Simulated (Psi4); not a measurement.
# TPSSh/def2-SVPD run of SiHSBr (SMILES S[Si]Br)

Aim: the vertical ionisation energy of SiHSBr at TPSSh/def2-SVPD, from 2 runs. 

Program for the calculation: Psi4 1.11.

1 further run of the same task is left out (set aside as unsound or not needed).

## (1) The system as given

SiHSBr: 4 atoms, total charge 0, spin state singlet. As SMILES, `S[Si]Br`. Geometry: relaxed at PBE0-D4/def2-TZVP.

Bond lengths: S1–Si2 2.132 Å, Si2–Br3 2.258 Å, S1–H4 1.347 Å. Angles: S1–Si2–Br3 97.0°, Si2–S1–H4 93.1°.

## (2) Energy and forces at TPSSh/def2-SVPD

job.py

```python
import psi4

psi4.set_memory(1600000000)
psi4.set_num_threads(1)
psi4.core.set_output_file('brhssi.out', False)

m = psi4.geometry("""
S     -0.100100     0.958900    -0.584700
Si    -0.298800    -0.908900     0.423800
Br     1.856500    -1.105400     1.067300
H     -1.402100     0.995100    -0.926700
symmetry c1
no_reorient
no_com
""")

psi4.set_options({
    'basis': 'def2-SVPD',
    'puream': True,
    'e_convergence': 1e-09,
    'd_convergence': 1e-08,
    'scf_type': 'pk',
    'dft_radial_points': 99,
    'dft_spherical_points': 590,
})

result, w = psi4.gradient('tpssh', return_wfn=True)
psi4.oeprop(w, 'MULLIKEN_CHARGES', 'MAYER_INDICES', 'DIPOLE', title='TPSSH')
print('gradient / Eh bohr^-1')
print(result.np.round(6))
print(f'energy = {w.energy():.10f} Eh')
```

Launch:

```console
python job.py
```

brhssi.out (excerpt; [...] marks lines left out):

```text
[...]
  Running in c1 symmetry.
[...]
  Nuclear repulsion =  273.940462620798257
[...]
  Multiplicity = 1
[...]
  Nalpha       = 33
  Nbeta        = 33
[...]
    Number of basis functions: 100
[...]
   @RKS iter   1: -3261.54942734548877   -1.22818e+00   1.43425e-02 DIIS/ADIIS
[...]
   @RKS iter  12: -3261.91980423677023    2.27374e-12   5.96129e-09 DIIS
[...]
    Orbital Energies [Eh]
    ---------------------
    Doubly Occupied:
       1A   -482.502270     2A    -88.733707     3A    -66.043512
       4A    -62.249839     5A    -56.051386     6A    -56.049896
       7A    -56.049206     8A     -8.621966     9A     -7.898252
      10A     -6.443326    11A     -6.437526    12A     -6.435245
      13A     -5.853875    14A     -5.849732    15A     -5.847656
      16A     -5.278120    17A     -3.631324    18A     -3.629151
      19A     -3.625723    20A     -2.567513    21A     -2.566235
      22A     -2.564528    23A     -2.559982    24A     -2.559852
      25A     -0.768341    26A     -0.733584    27A     -0.485378
      28A     -0.408664    29A     -0.356398    30A     -0.321458
      31A     -0.303870    32A     -0.283879    33A     -0.248595
[...]
  @RKS Final Energy: -3261.91980423677023
   => Energetics <=
    Nuclear Repulsion Energy =            273.9404626207982574
    One-Electron Energy =               -5079.2371993070264580
    Two-Electron Energy =                1668.0447556399742552
    DFT Exchange-Correlation Energy =    -124.6678231905159038
    Empirical Dispersion Energy =           0.0000000000000000
    VV10 Nonlocal Energy =                  0.0000000000000000
    Total Energy =                      -3261.9198042367702328
[...]
  -Total Gradient:
     Atom            X                  Y                   Z
    ------   -----------------  -----------------  -----------------
       1       -0.005004303616    -0.007136691517     0.002804945328
       2        0.005764844737     0.007403999841    -0.002768753215
       3       -0.005751012470     0.000749925878    -0.001844669580
       4        0.005002875853    -0.001011025122     0.001808025654
[...]
 Multipole Moments:
 ------------------------------------------------------------------------------------
     Multipole            Electronic (a.u.)      Nuclear  (a.u.)        Total (a.u.)
 ------------------------------------------------------------------------------------
 L = 1.  Multiply by 2.5417464519 to convert [e a0] to [Debye]
 Dipole X            :       -109.8406057          109.2084066           -0.6321991
 Dipole Y            :         66.3935578          -66.2842225            0.1093353
 Dipole Z            :        -62.5918334           62.3738123           -0.2180211
 Magnitude           :                                                    0.6776158
[...]
  Mulliken Charges: (a.u.)
   Center  Symbol    Alpha    Beta     Spin     Total
       1     S     8.24792  8.24792  0.00000 -0.49584
       2    SI     6.72927  6.72927  0.00000  0.54147
       3    BR    17.67983 17.67983  0.00000 -0.35966
       4     H     0.34298  0.34298  0.00000  0.31403
   Total alpha = 33.00000, Total beta = 33.00000, Total charge = -0.00000
  Mayer Bond Indices:
[...]
```

Standard output:

```text
gradient / Eh bohr^-1
[[-0.005004 -0.007137  0.002805]
 [ 0.005765  0.007404 -0.002769]
 [-0.005751  0.00075  -0.001845]
 [ 0.005003 -0.001011  0.001808]]
energy = -3261.9198042368 Eh
```

It took 26 s on 1 thread of AMD EPYC 9R45 (Zen 5), shared host; peak memory 0.73 GiB.

## (3) The doublet cation, same level

calc.inp

```
memory 1.6 GB

molecule mol {
  1 2
  S     -0.100100     0.958900    -0.584700
  Si    -0.298800    -0.908900     0.423800
  Br     1.856500    -1.105400     1.067300
  H     -1.402100     0.995100    -0.926700
  symmetry c1
}

set basis def2-SVPD
set reference uks
set puream true
set e_convergence 1e-09
set d_convergence 1e-08
set scf_type pk
set dft_radial_points 99
set dft_spherical_points 590
set maxiter 200

gradient("tpssh")
```

Launch:

```console
psi4 calc.inp calc.out -n 1
```

calc.out (excerpt; [...] marks lines left out):

```text
[...]
  Running in c1 symmetry.
[...]
  Nuclear repulsion =  273.940462620798257
[...]
  Multiplicity = 2
[...]
  Nalpha       = 33
  Nbeta        = 32
[...]
    Number of basis functions: 100
[...]
   @UKS iter   1: -3261.21761271658170   -8.96361e-01   1.41380e-02 DIIS/ADIIS
[...]
   @UKS iter  15: -3261.58125955587911   -9.09495e-12   3.55037e-09 DIIS
[...]
   @S^2 Observed:                7.573575173E-01
[...]
  @UKS Final Energy: -3261.58125955587911
   => Energetics <=
    Nuclear Repulsion Energy =            273.9404626207982574
    One-Electron Energy =               -5063.7832016235806805
    Two-Electron Energy =                1652.6569161469724349
    DFT Exchange-Correlation Energy =    -124.3954367000687995
    Empirical Dispersion Energy =           0.0000000000000000
    VV10 Nonlocal Energy =                  0.0000000000000000
    Total Energy =                      -3261.5812595558791145
[...]
 Multipole Moments:
 ------------------------------------------------------------------------------------
     Multipole            Electronic (a.u.)      Nuclear  (a.u.)        Total (a.u.)
 ------------------------------------------------------------------------------------
 L = 1.  Multiply by 2.5417464519 to convert [e a0] to [Debye]
 Dipole X            :          7.8624409           -9.8637007           -2.0012598
 Dipole Y            :         -5.7213818            5.9439806            0.2225988
 Dipole Z            :          5.1810807           -5.8013129           -0.6202322
 Magnitude           :                                                    2.1069597
[...]
  -Total Gradient:
     Atom            X                  Y                   Z
    ------   -----------------  -----------------  -----------------
       1        0.008454009978     0.013021056594    -0.005285083874
       2       -0.038837218707    -0.016241303157    -0.000394709529
       3        0.022543742141     0.008375056257     0.000825116783
       4        0.007853323715    -0.005148359841     0.004854447566
[...]
```

Run time: 50 s. Hardware: 1 thread of AMD EPYC 9R45 (Zen 5), shared host; peak memory 0.73 GiB.

## (4) Results

At TPSSh/def2-SVPD:

| quantity | value |
| --- | --- |
| singlet SiHSBr: total energy | -3261.91980 Eh |
| singlet SiHSBr: dipole moment | 1.72 D |
| singlet SiHSBr: HOMO energy | -6.76 eV |
| singlet SiHSBr: LUMO energy | -3.10 eV |
| singlet SiHSBr: HOMO–LUMO gap | 3.66 eV |
| singlet SiHSBr: largest force on an atom | 0.503 eV/Å |
| doublet cation: total energy | -3261.58126 Eh |
| doublet cation: HOMO energy (highest over α and β) | -13.39 eV |
| doublet cation: LUMO energy (lowest over α and β) | -11.61 eV |
| doublet cation: ⟨S²⟩ | 0.757 |
| doublet cation: largest force on an atom | 2.165 eV/Å |
| vertical ionisation energy (to the doublet cation) | 9.212 eV |

What this shows: The vertical ionisation energy comes to 9.21 eV (889 kJ/mol). The largest force (singlet SiHSBr) is 0.50 eV/Å: the shape isn't a stationary point for this species at this level. The negative HOMO energy of the first species, 6.76 eV, lies 2.45 eV below that difference.
